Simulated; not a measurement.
This script makes vertical energies of changing the electron count of C3H7ClSi, SMILES CC([SiH3])=CCl with the program, Python API.

`ip.py`:
```python
"""Vertical ionisation energy and electron affinity of C3H7ClSi."""

import logging
import sys

import dft as az

logging.basicConfig(stream=sys.stdout, format="%(name)s: %(message)s")
logger = logging.getLogger("c3h7clsi")
logger.setLevel(logging.INFO)


def single_point(molecule, charge=0, unpaired=0):
    calc = (
        molecule.calculation()
        .basis(gaussian="def2-SVPD")
        .functional("B3LYP", dispersion="d4")
        .scf(lower_state_search="standard")
    )
    if charge:
        calc = calc.charge(charge)
    if unpaired:
        calc = calc.spin("collinear", total=unpaired)
    report = calc.run().report
    if report["published_state_doubts"]:
        print("  doubts:", report["published_state_doubts"])
    return report["free_energy_ev"]


def main() -> None:
    geometry_ang = [
        ("C", (-1.3814, -0.1175, 0.3996)),
        ("C", (-0.0752, 0.154, -0.222)),
        ("Si", (1.3008, -0.6845, 0.6657)),
        ("C", (0.2506, 0.9039, -1.3197)),
        ("Cl", (-1.0038, 1.7139, -2.2595)),
        ("H", (-1.4636, 0.3183, 1.4158)),
        ("H", (-1.6494, -1.1383, 0.4026)),
        ("H", (-2.1945, 0.4482, -0.1645)),
        ("H", (2.6195, -0.3724, 0.0334)),
        ("H", (1.1073, -2.1505, 0.7115)),
        ("H", (1.3848, -0.1864, 2.0961)),
        ("H", (1.1819, 1.0561, -1.7248)),
    ]
    mol = az.Crystal.molecule()
    for symbol, xyz in geometry_ang:
        mol = mol.atom(symbol, xyz)

    # total-energy differences at one geometry
    parent = single_point(mol, 0, 0)
    cation = single_point(mol, 1, 1)
    logger.info(f"E(N)   = {parent:.5f} eV")
    logger.info(f"E(N-1) = {cation:.5f} eV  (1 unpaired)")
    logger.info(f"vertical ionisation energy {cation - parent:.3f} eV")
    anion = single_point(mol, -1, 1)
    logger.info(f"E(N+1) = {anion:.5f} eV  (1 unpaired)")
    logger.info(f"vertical electron affinity {parent - anion:.3f} eV" + ("" if anion < parent else " (unbound in this basis)"))
    logger.info(f"fundamental gap IP - EA = {cation + anion - 2 * parent:.3f} eV")


if __name__ == "__main__":
    main()
```

What does it cost to change the electron count at this fixed geometry?

At this unrelaxed geometry removing an electron costs 9.39 eV and an added one is unbound in this basis (by 0.83 eV).

What the script printed:

`python ip.py` gives:
```text
c3h7clsi: E(N)   = -23617.73404 eV
c3h7clsi: E(N-1) = -23608.34354 eV  (1 unpaired)
c3h7clsi: vertical ionisation energy 9.390 eV
c3h7clsi: E(N+1) = -23616.90818 eV  (1 unpaired)
c3h7clsi: vertical electron affinity -0.826 eV (unbound in this basis)
c3h7clsi: fundamental gap IP - EA = 10.216 eV
```

Notes:
- The settings weren't tested for convergence.
- The geometry is a force-field or estimated start, not a minimum of this method, and the basis set is short of its limit. All parts are taken at fixed geometry, without zero-point energy. At an unrelaxed start these energies can be a whole eV from those at the minimum, and a small affinity can change sign.
- b3lyp holds the VWN-RPA fit, as in Gaussian; the form of ORCA and Turbomole is b3lyp5.
- A negative electron affinity means that the anion is unbound here; its size hangs on the basis and tends to about zero as the basis grows, and so does its part in any gap built on it.
- The whole script took 56 s on 1 thread of Arm Neoverse V2, on a shared host, peak memory 0.69 GiB.

(Lines on the test bed's own set-up are left out of the output.)
